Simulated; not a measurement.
# 8 H2O + 1 Li + 1 OH in a periodic box: molecular dynamics, part 2 of 3

Aim: see how the packed molecules move, order and perhaps react. The start is relaxed first. Runs: 300 steps of 0.5 fs under a Langevin thermostat at 500 K; 400 steps of 0.75 fs under a Nosé-Hoover thermostat at 500 K. The molecules were packed at random to 0.983 g/cm³.

DFT PBE+D3(BJ), plane waves, PAW, scalar-relativistic, no spin polarisation. Earlier steps stand in the parts before.

### Step 5. Frames and traces

The trajectory, every 22 steps (energies from step 0); msd is the mean square displacement from the start, the centre of mass held:

```
time (fs)  T (K)  potential energy change (meV/atom)  msd H (Å²)  msd Li (Å²)  msd O (Å²)
      0.0    481                                 0.0       0.000        0.000       0.000
     11.0    306                                27.6       0.022        0.042       0.003
     22.0    253                                51.0       0.051        0.112       0.011
     33.0    347                                43.9       0.058        0.139       0.022
     44.0    564                                48.4       0.093        0.160       0.035
     55.0    450                                58.6       0.160        0.128       0.046
     66.0    547                                48.0       0.213        0.053       0.050
     77.0    416                                65.0       0.267        0.061       0.065
     88.0    478                                64.3       0.330        0.194       0.077
     99.0    500                                60.9       0.337        0.303       0.092
    110.0    565                                42.9       0.367        0.222       0.123
    121.0    512                                45.4       0.410        0.170       0.149
    132.0    447                                55.5       0.442        0.212       0.154
    143.0    519                                56.9       0.539        0.262       0.154
    150.0    512                                47.1       0.574        0.250       0.159
```

time (fs), T (K) and a bar:
```
      0.0        481 #########################
      6.5        271 #####
     13.0        393 #################
     19.5        216 
     26.0        392 #################
     32.5        371 ###############
     39.0        469 ########################
     45.5        486 #########################
     52.0        418 ###################
     58.5        459 #######################
     65.0        501 ###########################
     71.5        494 ##########################
     78.5        479 #########################
     85.0        486 ##########################
     91.5        460 #######################
     98.0        512 ############################
    104.5        463 #######################
    111.0        534 ##############################
    117.5        501 ###########################
    124.0        460 #######################
    130.5        497 ###########################
    137.0        524 #############################
    143.5        474 ########################
    150.0        512 ############################
```

Pair distribution over the second half of the run:

```
r (Å)  g H–H  g O–H  g O–O
 0.68   0.00   0.00   0.00
 0.84   0.00   1.86   0.00
 1.00   0.00  12.97   0.00
 1.16   0.00   1.11   0.00
 1.32   0.05   0.11   0.00
 1.48   1.46   0.27   0.00
 1.64   1.67   0.88   0.00
 1.80   0.39   0.75   0.00
 1.96   0.65   0.56   0.00
 2.12   0.89   0.44   0.00
 2.28   1.09   0.25   0.04
 2.44   1.04   0.31   0.44
 2.60   0.88   0.51   1.52
 2.76   1.03   0.71   2.13
 2.92   0.71   0.74   1.57
 3.08   0.99   1.17   1.14
 3.24   1.16   1.29   1.13
```

First peaks of g(r) (not always the tallest), and, where a minimum follows, the mean number of second-named atoms round a first-named one up to the next minimum:

```
pair  peak (Å)  height  minimum (Å)  neighbours
 H–H      1.56     2.2         1.80         1.0
 O–H      1.00    13.0         1.32         1.9
 O–O      2.76     2.1            -           -
```

Maxima of the velocity power spectrum (cm⁻¹, relative height; resolution about 440 cm⁻¹): 330 (100), 1170 (28), 2500 (28).

### Step 6. Positions and forces

Extended XYZ, with forces in eV/Å:

```xyz
27
Lattice="6.573 0.000 0.000 0.000 6.573 0.000 0.000 0.000 6.573" Properties=species:S:1:pos:R:3:forces:R:3 pbc="T T T" time_fs=37.5 T=392 dE=1.3121
O     4.091    4.627    1.687   -0.722   -0.689   -1.795
H     3.968    4.167    0.756    0.457    1.105    1.217
H     4.614    4.022    2.210    0.523   -0.514    0.379
O     4.025    3.822    5.655   -0.586    1.914   -0.961
H     3.134    4.277    5.248    1.214    0.602    0.304
H     3.655    3.063    6.057   -0.763   -2.332    0.556
O    -0.294    1.204    3.712    1.220    1.468   -0.702
H     0.212    0.886    2.901   -0.504   -0.450    0.886
H    -0.057    2.189    3.678   -0.606   -0.742    0.445
O     5.677    0.347    6.450    0.504    1.016   -0.675
H     5.851    0.720    5.551    0.491    0.877    0.112
H     5.308   -0.439    6.088   -1.149   -2.071    0.101
O     2.133    1.829    0.416    0.392    0.569    0.001
H     2.640    1.471    1.183   -0.455   -0.307   -0.318
H     1.539    1.164    0.030    0.302   -0.043    0.486
O     4.038    0.684    2.405   -2.325   -0.050   -0.777
H     4.598    0.827    3.167    1.091    0.360    0.443
H     4.579    0.525    1.623    0.582   -0.064   -0.073
O     6.548    4.123    3.877    1.718   -0.613   -1.080
H     7.505    4.355    4.283   -1.556    0.794    0.077
H     5.780    4.257    4.436   -0.147    0.033    0.960
O     7.312    6.033    1.769    0.813   -0.788    1.675
H     6.840    6.144    0.934   -0.588    0.043   -0.498
H     6.856    5.343    2.338    0.023    0.418   -0.449
Li    2.635    5.445    2.598    0.038    0.676    0.403
O     2.241    5.366    4.562    0.238   -1.697   -1.089
H     1.976    6.129    5.066   -0.206    0.486    0.373
27
Lattice="6.573 0.000 0.000 0.000 6.573 0.000 0.000 0.000 6.573" Properties=species:S:1:pos:R:3:forces:R:3 pbc="T T T" time_fs=75.0 T=436 dE=1.5705
O     4.088    4.550    1.693   -0.266    0.654    0.675
H     4.046    3.964    0.874    0.604    0.375   -0.041
H     4.911    4.528    2.228   -0.463   -0.767   -0.574
O     4.095    3.908    5.731    0.779   -0.326    0.169
H     3.307    4.560    5.406   -0.076   -0.577   -0.538
H     3.904    3.042    5.330   -0.276    0.214    0.366
O    -0.231    1.199    3.913    0.495   -0.390   -1.516
H    -0.019    0.413    3.260    0.227    1.714    0.893
H     0.205    2.064    3.606   -0.673   -1.365    0.375
O     5.768    0.385    6.379    1.906    1.408   -1.440
H     5.954    0.614    5.342   -0.646   -0.512    2.147
H     5.076   -0.240    6.514   -1.173   -1.099   -0.684
O     2.121    1.856    0.325    0.914   -0.231    1.080
H     2.353    1.427    1.197   -0.149    0.489   -1.046
H     1.240    1.549    0.120   -0.829   -0.295   -0.067
O     3.810    0.580    2.433   -0.846   -0.752   -0.996
H     4.435    1.182    2.781    1.143    1.535    1.370
H     4.360    0.150    1.757   -0.262   -0.273   -0.319
O     6.444    4.124    3.657    0.888   -0.901    2.155
H     7.343    4.378    4.159   -0.560    0.170   -0.795
H     5.889    3.863    4.450   -0.213    0.508   -0.770
O     7.250    5.822    2.009   -0.565   -0.386    0.082
H     6.785    6.048    1.179    0.259    0.570   -0.662
H     6.743    5.004    2.303    0.803    0.606    0.349
Li    2.681    5.731    2.819   -0.337   -0.666    0.424
O     2.278    5.175    4.684   -0.256   -0.507   -1.234
H     1.863    5.799    5.266   -0.427    0.805    0.595
27
Lattice="6.573 0.000 0.000 0.000 6.573 0.000 0.000 0.000 6.573" Properties=species:S:1:pos:R:3:forces:R:3 pbc="T T T" time_fs=112.5 T=518 dE=1.2009
O     4.114    4.542    1.654    0.119   -0.204   -0.915
H     4.184    4.421    0.628   -0.004    0.182    1.168
H     4.712    3.851    2.024   -0.267    0.721   -0.061
O     4.348    3.960    5.609   -1.258   -0.460    0.302
H     3.434    4.262    5.185    0.080    0.391   -0.010
H     4.063    3.083    5.960    0.314    0.144   -0.428
O    -0.148    1.123    3.836   -1.103    1.368    1.156
H     0.324    0.693    3.129    0.702   -1.042   -1.113
H     0.052    2.073    3.721   -0.215    0.390    0.194
O     5.858    0.254    6.436    1.366    0.717    1.890
H     6.293    0.848    5.814    0.788    0.344   -0.446
H     5.208   -0.090    5.880   -2.017   -1.411   -1.351
O     1.933    1.772    0.030    1.643   -1.602    0.345
H     2.379    1.459    0.869   -0.649    0.596   -0.771
H     1.373    2.496    0.255   -0.673    1.114    0.572
O     3.714    0.645    2.617    1.060   -1.219   -1.252
H     4.575    1.036    2.950   -0.478   -0.570   -0.102
H     4.010   -0.177    2.042    0.294    1.763    0.910
O     6.309    3.956    3.698    2.489    0.436   -0.173
H     7.136    4.309    4.258   -0.183   -0.492   -1.023
H     5.610    4.135    4.312   -1.592   -0.065    1.113
O     7.330    6.010    2.137    0.176    0.428   -2.409
H     6.870    6.071    1.204    0.642    0.024    1.802
H     6.862    5.355    2.682   -0.621   -0.826    0.090
Li    2.618    5.792    3.034   -0.668   -0.460    0.114
O     2.098    4.960    4.573    0.300   -1.019   -0.380
H     1.885    5.619    5.224   -0.245    0.751    0.778
27
Lattice="6.573 0.000 0.000 0.000 6.573 0.000 0.000 0.000 6.573" Properties=species:S:1:pos:R:3:forces:R:3 pbc="T T T" time_fs=150.0 T=512 dE=1.2717
O     3.955    4.691    1.566   -0.551    0.094    0.645
H     4.037    4.612    0.580    0.624   -0.185    0.163
H     4.788    4.593    2.071   -0.148   -0.300   -0.774
O     4.158    4.022    5.428    0.477   -0.002    0.296
H     2.991    4.246    4.965    0.086    0.246    0.296
H     4.223    3.159    5.856    0.038   -0.373   -0.089
O    -0.194    1.450    3.941   -0.965    0.524    1.213
H     0.240    1.099    3.195    1.156   -1.439   -1.611
H    -0.219    2.414    3.692   -0.201    0.240    0.470
O     6.016    0.158    6.370    1.641    1.459    0.360
H     6.513    0.667    5.653   -0.557   -0.046    0.634
H     5.546   -0.479    5.867   -1.143   -1.474   -0.819
O     1.842    1.892    0.028   -0.636   -1.373    0.328
H     2.014    1.489    0.905    0.199    0.313   -0.327
H     2.295    2.723    0.035    0.581    1.060    0.141
O     3.804    0.650    2.504    0.220   -0.520   -0.962
H     4.133    1.138    3.264    0.656    0.361    0.259
H     4.588    0.465    1.902   -1.211    0.353    0.974
O     6.289    3.992    3.792   -1.899    0.061   -0.749
H     7.212    3.975    4.157    0.005    0.331    0.469
H     5.482    3.913    4.448    0.981    0.490   -0.157
O     7.452    6.055    2.062   -0.320    0.741   -1.104
H     6.987    6.319    1.199    0.422   -0.246    0.331
H     6.779    5.547    2.527   -0.471   -0.738    0.647
Li    2.465    5.583    2.961    0.626    0.179   -0.469
O     2.006    4.684    4.582   -0.686    0.386    0.824
H     1.466    5.003    5.363    1.075   -0.142   -0.987
```

On run 1: Against a set 500 K the second half averages 506 K with a spread of 49 K (in equilibrium 27 atoms would scatter by about 79 K, over a far longer run). Over the second half H atoms stand 0.6 Å (root mean square) from where they began, and the farthest move is 1.9 Å.

### Step 7. Run 2

400 steps of 0.75 fs under a Nosé-Hoover thermostat at 500 K, starting from the last frame of an earlier run, with new velocities. H is given a mass of 2.014 u.

input.yaml

```yaml
accuracy: low
crystal:
  lattice:
    - [6.573138, 0.0, 0.0]
    - [0.0, 6.573138, 0.0]
    - [0.0, 0.0, 6.573138]
  atoms:
    - { symbol: O, position: [0.60176738, 0.7136645, 0.23825543] }
    - { symbol: H, position: [0.61410847, 0.70160632, 0.08816088] }
    - { symbol: H, position: [0.72849929, 0.69882703, 0.31512173] }
    - { symbol: O, position: [0.63255304, 0.61196393, 0.82586391] }
    - { symbol: H, position: [0.45503464, 0.64592162, 0.7552896] }
    - { symbol: H, position: [0.6425295, 0.48066344, 0.89083945] }
    - { symbol: O, position: [-0.02954793, 0.22062477, 0.59950814] }
    - { symbol: H, position: [0.03657709, 0.16712731, 0.48606609] }
    - { symbol: H, position: [-0.03325348, 0.36729678, 0.56167994] }
    - { symbol: O, position: [0.91528855, 0.02401351, 0.96906146] }
    - { symbol: H, position: [0.9908647, 0.10150605, 0.86001656] }
    - { symbol: H, position: [0.84376471, -0.07285606, 0.89254802] }
    - { symbol: O, position: [0.28018759, 0.28785345, 0.00424333] }
    - { symbol: H, position: [0.30637845, 0.22648689, 0.13766622] }
    - { symbol: H, position: [0.34914378, 0.41419233, 0.00535894] }
    - { symbol: O, position: [0.57865938, 0.09887888, 0.3809037] }
    - { symbol: H, position: [0.6287387, 0.17309247, 0.49653112] }
    - { symbol: H, position: [0.6980695, 0.07077985, 0.28937661] }
    - { symbol: O, position: [0.95683284, 0.6073547, 0.5769464] }
    - { symbol: H, position: [1.0971868, 0.60469973, 0.63239348] }
    - { symbol: H, position: [0.83397853, 0.59535303, 0.67663243] }
    - { symbol: O, position: [1.13366781, 0.92116737, 0.31371565] }
    - { symbol: H, position: [1.0629733, 0.96129339, 0.18240538] }
    - { symbol: H, position: [1.03123767, 0.84387849, 0.38441194] }
    - { symbol: Li, position: [0.37496662, 0.84933254, 0.45052166] }
    - { symbol: O, position: [0.30514925, 0.71267727, 0.69712442] }
    - { symbol: H, position: [0.22301338, 0.76104703, 0.81592645] }
basis:
  ecutwfc: 420.0
kpoints:
  mp_grid: { grid: [1, 1, 1] }
hamiltonian:
  xc: pbe
  dispersion: d3bj
scf:
  occupations: { method: fermi_dirac, width: 0.02 }
  lower_state_search: "off"
md:
  timestep: 0.75
  n_steps: 400
  ensemble: nvt_nose_hoover
  temperature: 500.0
  initial_velocities: maxwell_boltzmann
  seed: 498099
  nose_hoover: { tau: 100.0, chain_length: 5 }
  masses: [{ species: H, mass: 2.014 }]
```

On the command line:

```bash
> dft run input.yaml --threads 1 --pin off --max-ram 3072MiB --backend cpu --events-out ev --progress --plain --runs-dir out
```

The program printed, cut to the lines that bear on the results:

```text
Warning: md: disabling space-group detection — thermal motion breaks the input geometry's symmetry, so no spatial operation reduces the k-mesh or symmetrises the density; time reversal is kept, so that k and −k are solved as one point where they differ and the mesh holds both, and exact [...]
Warning: RAYON_NUM_THREADS=1 ignored (pool sized by the plan → 1); use --threads N
[...]
Pseudopotentials: kind: paw
Pseudopotential: O, paw, valence charge 6, recommended cutoff 420 eV (normal), O.paw
Pseudopotential: H, paw, valence charge 1, recommended cutoff 420 eV (normal), H.paw
[...]
md step     6: t =     4.50 fs  T =   414.9 K  F+E_penalty+E_count = -5586.56747008 eV  E_kin = 1.394229 eV  conserved = -5585.17326877 eV  (4 SCF iters)
[...]
md step     9: t =     6.75 fs  T =   423.8 K  F+E_penalty+E_count = -5586.59821962 eV  E_kin = 1.424415 eV  conserved = -5585.17408743 eV  (4 SCF iters)
[...]
md step    12: t =     9.00 fs  T =   469.2 K  F+E_penalty+E_count = -5586.75598163 eV  E_kin = 1.576811 eV  conserved = -5585.17995622 eV  (4 SCF iters)
md step    13: t =     9.75 fs  T =   457.9 K  F+E_penalty+E_count = -5586.71526136 eV  E_kin = 1.538768 eV  conserved = -5585.17747713 eV  (5 SCF iters)
```

### Step 8. More of the same log: dynamics from the last frame of the run before

Output, continued, cut to the lines that bear on the results:

```text
md step    14: t =    10.50 fs  T =   442.8 K  F+E_penalty+E_count = -5586.66004106 eV  E_kin = 1.488290 eV  conserved = -5585.17294145 eV  (5 SCF iters)
[...]
md step    29: t =    21.75 fs  T =   544.5 K  F+E_penalty+E_count = -5587.00525049 eV  E_kin = 1.829895 eV  conserved = -5585.18008102 eV  (4 SCF iters)
[...]
  atom   4  O     -0.45669519     0.19298839    -1.09494193
  atom   5  H      0.54525618     0.99001561     0.25384053
  atom   6  H     -0.05246535    -0.02939144     0.10118954
  atom   7  O     -0.21320679     1.63975370     1.08236485
  atom   8  H      0.71408470    -0.92394658    -0.51095042
[...]
--- MD trajectory: 400 steps, t = 0.0 → 300.0 fs ---
  final state: T = 463.3 K   F+E_penalty+E_count = -5586.00889722 eV   E_kin = 1.557124 eV
  conserved energy: peak-to-peak 1.014e-2 eV (3.754e-4 eV/atom) over 300.0 fs
```

It took 5.2 min on 1 thread of AMD EPYC 7R13 (Zen 3), shared host; peak memory 0.43 GiB.

### Step 9. Frames and traces

One step in 21; energies are changes from step 0; msd is the mean square displacement from the start, the centre of mass held:

```
time (fs)  T (K)  potential energy change (meV/atom)  conserved energy change (meV/atom)  msd H (Å²)  msd O (Å²)  msd Li (Å²)
      0.0    500                                 0.0                                0.00       0.000       0.000        0.000
     15.8    532                                -3.7                                0.09       0.047       0.021        0.079
     31.5    437                                 8.3                                0.13       0.157       0.077        0.309
     47.2    506                                -0.1                                0.08       0.259       0.127        0.395
     63.0    493                                 2.2                                0.02       0.396       0.149        0.425
     78.8    566                                -5.8                                0.10       0.541       0.158        0.429
     94.5    474                                 6.4                                0.09       0.715       0.184        0.300
    110.2    479                                 6.8                                0.09       0.788       0.218        0.157
    126.0    559                                -1.7                                0.10       0.956       0.236        0.264
    141.8    528                                 4.2                                0.13       1.055       0.264        0.515
    157.5    587                                -1.1                                0.12       1.106       0.324        0.559
    173.2    576                                 3.0                                0.05       1.180       0.397        0.433
    189.0    581                                 5.2                                0.11       1.415       0.462        0.419
    204.8    528                                14.9                                0.15       1.692       0.497        0.478
    220.5    602                                 8.7                                0.12       1.565       0.572        0.435
    236.2    755                                -6.7                                0.16       1.395       0.578        0.256
    252.0    687                                 4.0                                0.19       1.169       0.575        0.091
    267.8    657                                 8.3                                0.16       1.147       0.568        0.178
    283.5    505                                26.9                                0.21       1.309       0.574        0.116
    299.2    465                                31.2                                0.20       1.414       0.626        0.059
    300.0    463                                31.5                                0.22       1.424       0.628        0.060
```

time (fs), T (K) and a bar:
```
      0.0        500 #######
     12.8        504 ########
     26.2        512 ########
     39.0        415 
     52.5        488 ######
     65.2        480 #####
     78.0        595 ###############
     91.5        458 ####
    104.2        486 ######
    117.8        510 ########
    130.5        570 #############
    143.2        504 #######
    156.8        576 ##############
    169.5        610 ################
    182.2        611 #################
    195.8        602 ################
    208.5        519 #########
    222.0        603 ################
    234.8        770 ##############################
    247.5        710 #########################
    261.0        660 #####################
    273.8        615 #################
    287.2        532 ##########
    300.0        463 ####
```

Bonds that form or break, judged by distance (formed within 1.15 times the sum of covalent radii and held on average over 12 fs, broken when stretched by half; pairs already stretched at the start don't count as bonds):

```
time (fs)    bond   event
    159.0  H5–O26   forms
    176.2   O4–H5  breaks
```

Pair distribution over the second half of the run:

```
r (Å)  g H–H  g O–H  g O–O
 0.68   0.00   0.00   0.00
 0.84   0.00   1.64   0.00
 1.00   0.00  13.65   0.00
 1.16   0.00   0.70   0.00
 1.32   0.13   0.24   0.00
 1.48   1.48   0.32   0.00
 1.64   1.78   0.73   0.00
 1.80   0.51   0.84   0.00
 1.96   0.79   0.53   0.00
 2.12   1.11   0.39   0.00
 2.28   1.08   0.34   0.14
 2.44   0.86   0.42   0.64
 2.60   1.08   0.61   1.37
 2.76   1.03   0.84   1.90
 2.92   1.00   1.10   1.77
 3.08   1.08   1.09   1.73
 3.24   1.05   1.22   1.64
```

First peaks of g(r) (not always the tallest), and, where a minimum follows, the mean number of second-named atoms round a first-named one up to the next minimum:

```
pair  peak (Å)  height  minimum (Å)  neighbours
 H–H      1.56     2.1         1.80         1.1
 O–H      1.00    13.6         1.24         1.9
 O–O      2.76     1.9            -           -
```

[end of part 2 of 3]
